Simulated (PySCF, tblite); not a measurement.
# C4H7NSeSi: geometry, infrared bands and NMR shifts

Wanted: the infrared bands and NMR shifts of C4H7NSeSi (`N#C[C@@H]1C[Se][C@H]1[SiH3]`), by calculation.

The runs use tblite 0.8.0 and PySCF 2.14.0, with density-fitted response routines of our own; the level of theory stands in each step. All values are computed, except where a source is named. Atoms are numbered from 0 throughout.

**1. Starting geometry**

14 atoms, charge 0, multiplicity 1; geometry from: force field or distance geometry start.

Bonds of the start (Å): N0–C1 1.16, C1–C2 1.47, C2–C3 1.54, C3–Se4 1.95, Se4–C5 1.93, C5–Si6 1.88, C5–C2 1.53, C2–H7 1.11, C3–H8 1.10, C3–H9 1.10, C5–H10 1.11, Si6–H11 1.47, Si6–H12 1.48, Si6–H13 1.47.

**2. Relaxing the molecule with GFN2-xTB**

Job settings and geometry (Å):

```
{"job": {"kind": "relax", "xc": "GFN2-xTB", "basis": "xTB"}, "charge": 0, "multiplicity": 1}
N     -1.361900     1.237000     2.699800
C     -0.837300     1.026300     1.689900
C     -0.138200     0.740600     0.430000
C     -0.905100     1.323000    -0.778100
Se    -1.251900    -0.399100    -1.618700
C     -0.270500    -0.727500     0.015300
Si     1.387400    -1.527700    -0.365800
H      0.905600     1.123000     0.463300
H     -1.850600     1.824200    -0.503900
H     -0.256400     1.949900    -1.401400
H     -0.868500    -1.347300     0.719100
H      1.156500    -2.875000    -0.918800
H      2.165900    -1.637400     0.886800
H      2.124300    -0.710400    -1.339600
```

Launch:

```bash
$ OMP_NUM_THREADS=1 python probes_run.py task.json out
```

This one command runs all jobs of the session in turn.

The program printed:

```text
step      E/eV     max force
  0    -541.08537    1.834
  1    -541.13787    4.059
  2    -541.19592    1.441
  3    -541.22797    0.364
  4    -541.23637    0.185
  5    -541.24456    0.328
  6    -541.24867    0.260
  7    -541.25182    0.159
  8    -541.25339    0.127
  9    -541.25460    0.099
 10    -541.25548    0.080
 11    -541.25611    0.068
 12    -541.25656    0.071
 13    -541.25700    0.070
 14    -541.25746    0.077
 15    -541.25791    0.059
 16    -541.25828    0.047
 17    -541.25858    0.041
 18    -541.25888    0.066
 19    -541.25917    0.067
 20    -541.25941    0.040
 21    -541.25958    0.037
 22    -541.25970    0.027
 23    -541.25979    0.033
 24    -541.25986    0.025
 25    -541.25993    0.030
 26    -541.26002    0.038
 27    -541.26013    0.034
 28    -541.26023    0.034
 29    -541.26031    0.021
 30    -541.26036    0.020
 31    -541.26040    0.019
 32    -541.26043    0.016
 33    -541.26045    0.013
 34    -541.26047    0.010
 35    -541.26048    0.010
```

The steps of the relaxation: (not every step is listed)

```
step  energy from step 0 (eV)  largest force (eV/Å)
   0                   0.0000                1.8345
   1                  -0.0525                4.0589
   2                  -0.1105                1.4407
   3                  -0.1426                0.3644
   4                  -0.1510                0.1850
   5                  -0.1592                0.3281
   6                  -0.1633                0.2603
   7                  -0.1664                0.1591
   8                  -0.1680                0.1271
  10                  -0.1701                0.0796
  12                  -0.1712                0.0714
  14                  -0.1721                0.0768
  16                  -0.1729                0.0472
  18                  -0.1735                0.0664
  20                  -0.1740                0.0399
  22                  -0.1743                0.0275
  24                  -0.1745                0.0249
  26                  -0.1747                0.0377
  28                  -0.1749                0.0340
  30                  -0.1750                0.0196
  31                  -0.1750                0.0189
  32                  -0.1751                0.0157
  33                  -0.1751                0.0130
  34                  -0.1751                0.0100
  35                  -0.1751                0.0102
```

Distances of close pairs at the start and the end, largest changes first:

```
   bond  before (Å)  after (Å)  change (Å)
 Se4–C5       1.934      2.007      +0.072
 C3–Se4       1.947      1.982      +0.035
  C1–C2       1.469      1.439      -0.030
 C5–Si6       1.880      1.908      +0.028
 C5–H10       1.112      1.092      -0.020
  C2–H7       1.112      1.096      -0.016
Si6–H11       1.475      1.459      -0.016
Si6–H12       1.479      1.464      -0.015
```

The next job starts from the end point, and lists it.

**3. Harmonic vibrations with GFN2-xTB**

Job settings and geometry (Å):

```
{"job": {"kind": "ir", "xc": "GFN2-xTB", "basis": "xTB"}, "charge": 0, "multiplicity": 1}
N     -1.350981     1.177755     2.652688
C     -0.807231     1.001994     1.662069
C     -0.160883     0.747825     0.402068
C     -0.926999     1.367918    -0.776328
Se    -1.334723    -0.380433    -1.617247
C     -0.232123    -0.746551     0.018816
Si     1.441931    -1.584419    -0.351405
H      0.869038     1.116067     0.467625
H     -1.832843     1.901935    -0.489928
H     -0.313330     1.993663    -1.422736
H     -0.836492    -1.320540     0.724664
H      1.172081    -2.907606    -0.902806
H      2.166647    -1.637598     0.919463
H      2.145230    -0.730483    -1.309112
```

The program printed:

```text
mode    cm-1     km/mol
  1     -33.0      5.04
  2     101.0      1.02
  3     120.1      1.07
  4     149.9      3.40
  5     164.7      4.38
  6     264.3      1.35
  7     362.2      1.34
  8     459.7      2.04
  9     505.8     12.97
 10     545.6     16.94
 11     552.3     53.80
 12     613.1     18.96
 13     657.4     39.13
 14     749.5    167.21
 15     769.9    164.66
 16     772.0     20.42
 17     778.9    402.21
 18     816.3     42.20
 19     914.0      7.10
 20    1038.8      4.61
 21    1052.3      3.72
 22    1066.9      4.52
 23    1079.9      0.40
 24    1146.2      4.57
 25    1154.9     34.59
 26    1216.3      0.36
 27    1287.8      5.94
 28    1426.1      3.15
 29    2268.9    257.82
 30    2275.4    230.55
 31    2314.0    249.57
 32    2402.3    205.58
 33    2917.6     13.45
 34    2938.8     19.41
 35    2980.4     12.36
 36    2984.4     17.71
```

Which atoms move in the most intense modes:

```
cm⁻¹  km/mol                                 atoms
 552    53.8  H11 29 %, H13 16 %, C1 14 %, C3 10 %
 750   167.2                    H11 50 %, H12 40 %
 770   164.7          H13 44 %, H11 19 %, H12 14 %
 779   402.2          H13 37 %, H12 36 %, H11 15 %
2269   257.8                              H12 95 %
2275   230.6                              H13 95 %
2314   249.6                              H11 95 %
2402   205.6                      C1 60 %, N0 39 %
```

**4. Nuclear shieldings: PBE0/pcSseg-1**

The job, as its differences from that of step 3:

```diff
@@ -1,2 +1,2 @@
-{"job": {"kind": "ir", "xc": "GFN2-xTB", "basis": "xTB"}, "charge": 0, "multiplicity": 1}
+{"job": {"kind": "nmr", "xc": "PBE0", "basis": "pcSseg-1"}, "charge": 0, "multiplicity": 1}
 N     -1.350981     1.177755     2.652688
```

Level: GIAO PBE0/pcSseg-1 NMR shielding, non-relativistic, gas phase.

The program printed:

```text
coarse grid: 56888 points
cycle   1  E = -2901.3803478784  dE = -2.263e-01  |g| = 7.635e-01  |ddm| = 3.712e+00
cycle   2  E = -2901.2544797246  dE =  1.259e-01  |g| = 9.481e-01  |ddm| = 1.114e+00
cycle   3  E = -2901.3939367304  dE = -1.395e-01  |g| = 4.281e-01  |ddm| = 9.692e-01
cycle   4  E = -2901.4313832302  dE = -3.745e-02  |g| = 6.605e-02  |ddm| = 2.852e-01
cycle   5  E = -2901.4318413379  dE = -4.581e-04  |g| = 2.765e-02  |ddm| = 7.917e-02
cycle   6  E = -2901.4320539304  dE = -2.126e-04  |g| = 4.758e-03  |ddm| = 3.222e-02
cycle   7  E = -2901.4320587406  dE = -4.810e-06  |g| = 1.307e-03  |ddm| = 5.348e-03
final grid: 118432 points
cycle   8  E = -2901.4321014852  dE =  2.020e-07  |g| = 1.821e-03  |ddm| = 4.568e-03
cycle   9  E = -2901.4321003808  dE =  1.104e-06  |g| = 2.969e-03  |ddm| = 4.531e-03
cycle  10  E = -2901.4321021151  dE = -1.734e-06  |g| = 6.623e-04  |ddm| = 2.569e-03
cycle  11  E = -2901.4321022108  dE = -9.567e-08  |g| = 6.481e-05  |ddm| = 5.415e-04
cycle  12  E = -2901.4321022118  dE = -1.007e-09  |g| = 1.825e-05  |ddm| = 8.560e-05
cycle  13  E = -2901.4321022119  dE = -9.277e-11  |g| = 1.696e-06  |ddm| = 1.773e-05
converged SCF energy = -2901.4321022119

GIAO shielding tensors (ppm)
atom      isotropic    diamagn.    paramagn.     s11        s22        s33       span
  0 N      -41.233     339.827    -381.060   -195.298   -184.178    255.779    451.078
  1 C       60.530     259.738    -199.207    -60.495    -55.790    297.876    358.370
  2 C      158.236     246.630     -88.394    137.843    162.155    174.709     36.866
  3 C      161.571     245.882     -84.312    144.600    151.558    188.554     43.954
  4 Se    1483.829    2997.922   -1514.093    655.832   1346.616   2449.040   1793.208
  5 C      162.537     248.078     -85.541    143.698    146.766    197.148     53.450
  6 Si     408.101     878.886    -470.786    371.782    394.817    457.703     85.920
  7 H       28.439      29.679      -1.239     24.544     27.675     33.099      8.555
  8 H       28.188      28.702      -0.514     24.786     25.506     34.271      9.485
  9 H       28.048      28.611      -0.563     23.765     26.000     34.380     10.615
 10 H       28.053      30.694      -2.641     24.684     27.107     32.368      7.685
 11 H       27.817      28.390      -0.574     24.218     25.596     33.636      9.418
 12 H       27.406      28.463      -1.057     23.339     25.548     33.330      9.992
 13 H       27.508      28.589      -1.081     24.285     26.827     31.411      7.126
```

Wall time 60 s (1 thread of Arm Neoverse N1, shared host); peak memory 0.77 GiB.

The references, computed at this level on geometries of the same kind, shield at (ppm): 1H TMS 31.72, 13C TMS 186.9, 29Si TMS 349.2, 15N NH3 267.7, 77Se Me2Se 1758. Their shielding less the atom's gives the shift. The references are single molecules in the gas phase, so shifts against H2O, NH3, PH3, H3PO4 or CFCl3 are not on the usual liquid scales and can be off by tens of ppm. Atoms listed in one row are averaged.

```
        atoms                                   environment  σ (ppm)  δ (ppm)
           C1                                nitrile carbon     60.5    126.4
           C2                         sp3 CH α to a nitrile    158.2     28.7
           C3                          sp3 CH2 bonded to Se    161.6     25.4
           C5                    sp3 CH bonded to Se and Si    162.5     24.4
H11, H12, H13             hydrogen on a silicon bonded to C    27.58     4.14
           H9           hydrogen on an sp3 CH2 bonded to Se    28.05     3.67
          H10     hydrogen on an sp3 CH bonded to Se and Si    28.05     3.66
           H8           hydrogen on an sp3 CH2 bonded to Se    28.19     3.53
           H7          hydrogen on an sp3 CH α to a nitrile    28.44     3.28
           N0                              nitrile nitrogen    -41.2    309.0
          Se4  selenium bonded to 2 C, in a 4-membered ring     1484      274
          Si6                      silicon bonded to C, 3 H    408.1    -58.9
```

Charges from the same density, by scheme (e):

```
atoms  Mulliken    IAO  Hirshfeld  ESP fit
   N0     -0.24  -0.24      -0.22    -0.47
   C1      0.16   0.14       0.09     0.48
   C2     -0.31  -0.14      -0.01    -0.56
   C3     -0.14  -0.35      -0.07     0.00
  Se4     -0.08   0.10       0.04    -0.13
   C5     -0.46  -0.46      -0.12    -0.05
  Si6      0.56   0.61       0.31     0.31
```

Mayer bond orders: N0–C1 3.06, C1–C2 0.96, C2–C3 0.96, C3–Se4 1.03, Se4–C5 1.02, C5–Si6 0.82, C5–C2 0.91.

Ring of atoms C2, C3, Se4, C5: NICS(0) -1.0, NICS(1) 1.5, NICS(1)zz 10.3 ppm (means of both faces).

In rings of three or four atoms NICS is ruled by the nearby σ bonds, so it says little on aromaticity.

**5. Summary of results**

| quantity | value |
| --- | --- |
| strongest single infrared mode (GFN2-xTB) | 779 cm⁻¹, 402 km/mol |
| zero-point energy (GFN2-xTB) | 58.4 kcal/mol |
| 13C shifts against TMS (PBE0/pcSseg-1) | 126.4, 28.7, 25.4, 24.4 ppm |
| 1H shifts against TMS (PBE0/pcSseg-1, means over atoms taken as alike) | 4.14, 3.67, 3.66, 3.53, 3.28 ppm |
| 15N shifts against NH3 (PBE0/pcSseg-1) | 309.0 ppm |
| 77Se shifts against Me2Se (PBE0/pcSseg-1) | 274 ppm |
| 29Si shifts against TMS (PBE0/pcSseg-1) | -58.9 ppm |

Over 35 steps the energy fell by 0.175 eV; of the close pairs, Se4–C5 changed most, 1.934 to 2.007 Å. The lowest mode is imaginary (33i cm⁻¹), so the xTB geometry is not a minimum. The strongest single mode, at 779 cm⁻¹, moves mainly H13 and H12. Unscaled tight-binding wavenumbers are off by several per cent, some by more. Its intensities can rank the bands wrongly. At PBE0/pcSseg-1: The largest span, 1793 ppm, is at Se4, where the paramagnetic term is -1514 ppm. Spin-orbit coupling is left out, which matters for shieldings and couplings at and beside the heavy atoms.
